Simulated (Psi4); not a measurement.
**AlBrCl (SMILES [Cl][Al][Br]) at UB3LYP/6-31G(d) (spherical functions, sweep point 4)**

Aim: the vertical ionisation energy of AlBrCl at UB3LYP/6-31G* (spherical functions, sweep point 4), from 2 runs. 

The results are computed with Psi4 1.11.

4 further runs of the same task are left out: 4 set aside as unsound or not needed.

### Step 1. The system as given

The species is AlBrCl (3 atoms), meant as a doublet with charge 0. SMILES: `[Cl][Al][Br]`. Geometry: relaxed at PBE0-D4/def2-TZVP.

Bond lengths: Cl1–Al2 2.102 Å, Al2–Br3 2.266 Å. Angles: Cl1–Al2–Br3 118.9°.

### Step 2. A single-point energy at UB3LYP/6-31G(d) (spherical functions, sweep point 4)

job.dat

```
memory 1600 mb

molecule geom {
  0 2
  Cl     0.83129052     3.32799668     0.80105490
  Al    -1.22473150     0.24812104    -0.63816051
  Br     0.37246502    -3.69857197    -0.18783878
  units au
  symmetry c1
}

set globals {
  basis 6-31G*
  reference uks
  puream true
  scf_type pk
  dft_radial_points 50
  dft_spherical_points 194
  maxiter 150
}

e_tot, wfn = energy('b3lyp', return_wfn=True)
```

Started as:

```sh
$ psi4 -i job.dat -o job.out -n 1
```

job.out:

```text
[...]
  Running in c1 symmetry.
[...]
  Nuclear repulsion =  245.578057802383796
[...]
  Multiplicity = 2
[...]
  Nalpha       = 33
  Nbeta        = 32
[...]
    Number of basis functions: 68
[...]
   @UKS iter   1: -3276.24177388341832   -1.30315e+00   2.18991e-02 DIIS/ADIIS
[...]
   @UKS iter   9: -3276.59865161590187   -4.36944e-08   5.48539e-07 DIIS
[...]
   @S^2 Observed:                7.517126600E-01
[...]
    Orbital Energies [Eh]
    ---------------------
    Alpha Occupied:
       1A   -482.819992     2A   -101.525333     3A    -62.516091
       4A    -56.334440     5A    -56.332691     6A    -56.332451
       7A    -56.118562     8A     -9.459500     9A     -8.713304
      10A     -7.219447    11A     -7.214722    12A     -7.214183
      13A     -6.539222    14A     -6.532977    15A     -6.532139
      16A     -4.209341    17A     -2.763224    18A     -2.761261
      19A     -2.759754    20A     -2.633931    21A     -2.632225
      22A     -2.631597    23A     -2.626792    24A     -2.626730
      25A     -0.826358    26A     -0.781877    27A     -0.444765
      28A     -0.381439    29A     -0.348438    30A     -0.347987
      31A     -0.318072    32A     -0.313061    33A     -0.236057
[...]
  @UKS Final Energy: -3276.59865161590187
   => Energetics <=
    Nuclear Repulsion Energy =            245.5780578023837961
    One-Electron Energy =               -5044.1433251319667761
    Two-Electron Energy =                1633.2400581686695205
    DFT Exchange-Correlation Energy =    -111.2734424549888814
    Empirical Dispersion Energy =           0.0000000000000000
    VV10 Nonlocal Energy =                  0.0000000000000000
    Total Energy =                      -3276.5986516159018720
[...]
 Multipole Moments:
 ------------------------------------------------------------------------------------
     Multipole            Electronic (a.u.)      Nuclear  (a.u.)        Total (a.u.)
 ------------------------------------------------------------------------------------
 L = 1.  Multiply by 2.5417464519 to convert [e a0] to [Debye]
 Dipole X            :         -0.4974097           -0.1342172           -0.6316269
 Dipole Y            :         -8.2224721            8.2814598            0.0589878
 Dipole Z            :          0.0000000           -0.0000000            0.0000000
 Magnitude           :                                                    0.6343753
[...]
```

Wall time 7.5 s (1 thread of AMD EPYC 7R43 (Zen 3), shared host); peak memory 0.27 GiB.

### Step 3. The singlet cation at the same level

job.inp

```
memory 1600 mb

molecule {
  1 1
  Cl     0.83129052     3.32799668     0.80105490
  Al    -1.22473150     0.24812104    -0.63816051
  Br     0.37246502    -3.69857197    -0.18783878
  units bohr
  symmetry c1
}

set basis 6-31G*
set reference rks
set puream true
set scf_type pk
set dft_radial_points 50
set dft_spherical_points 194

e = energy('b3lyp')
```

Started as:

```sh
$ psi4 job.inp job.out -n 1
```

job.out:

```text
[...]
  Running in c1 symmetry.
[...]
  Nuclear repulsion =  245.578057802383796
[...]
  Multiplicity = 1
[...]
  Nalpha       = 32
  Nbeta        = 32
[...]
    Number of basis functions: 68
[...]
   @RKS iter   1: -3275.90969731570158   -9.71078e-01   2.17555e-02 DIIS/ADIIS
[...]
   @RKS iter  10: -3276.27641407557576   -2.22558e-08   7.17794e-07 DIIS
[...]
    Orbital Energies [Eh]
    ---------------------
    Doubly Occupied:
       1A   -483.049638     2A   -101.753999     3A    -62.744639
       4A    -56.563938     5A    -56.560780     6A    -56.560624
       7A    -56.410448     8A     -9.685640     9A     -8.940924
      10A     -7.446999    11A     -7.439952    12A     -7.439629
      13A     -6.769789    14A     -6.758653    15A     -6.758223
      16A     -4.493737    17A     -3.048143    18A     -3.047494
      19A     -3.042971    20A     -2.863825    21A     -2.860674
      22A     -2.860425    23A     -2.851658    24A     -2.851581
      25A     -1.040661    26A     -0.997306    27A     -0.660472
      28A     -0.593623    29A     -0.556225    30A     -0.555449
      31A     -0.524834    32A     -0.519956
[...]
  @RKS Final Energy: -3276.27641407557576
   => Energetics <=
    Nuclear Repulsion Energy =            245.5780578023837961
    One-Electron Energy =               -5028.9520419901291461
    Two-Electron Energy =                1618.1196121125267382
    DFT Exchange-Correlation Energy =    -111.0220420003573736
    Empirical Dispersion Energy =           0.0000000000000000
    VV10 Nonlocal Energy =                  0.0000000000000000
    Total Energy =                      -3276.2764140755757580
[...]
 Multipole Moments:
 ------------------------------------------------------------------------------------
     Multipole            Electronic (a.u.)      Nuclear  (a.u.)        Total (a.u.)
 ------------------------------------------------------------------------------------
 L = 1.  Multiply by 2.5417464519 to convert [e a0] to [Debye]
 Dipole X            :         -1.6966522           -0.1342172           -1.8308694
 Dipole Y            :         -7.1530549            8.2814598            1.1284049
 Dipole Z            :         -0.0000000           -0.0000000           -0.0000000
 Magnitude           :                                                    2.1506698
[...]
```

Wall time 8.4 s (1 thread of AMD EPYC 7R43 (Zen 3), shared host); peak memory 0.28 GiB.

### Step 4. Outcome

Level: UB3LYP/6-31G* (spherical functions, sweep point 4).

```
                                          quantity           value
                      doublet AlBrCl: total energy  -3276.59865 Eh
                     doublet AlBrCl: dipole moment          1.61 D
doublet AlBrCl: HOMO energy (highest over α and β)        -6.42 eV
 doublet AlBrCl: LUMO energy (lowest over α and β)        -3.77 eV
                              doublet AlBrCl: ⟨S²⟩           0.752
                      singlet cation: total energy  -3276.27641 Eh
                       singlet cation: HOMO energy       -14.15 eV
                       singlet cation: LUMO energy       -10.98 eV
                     singlet cation: HOMO–LUMO gap         3.17 eV
vertical ionisation energy (to the singlet cation)        8.769 eV
```

The vertical ionisation energy comes to 8.77 eV (202 kcal/mol). Only the singlet of the ionised species was computed; a triplet could lie lower.
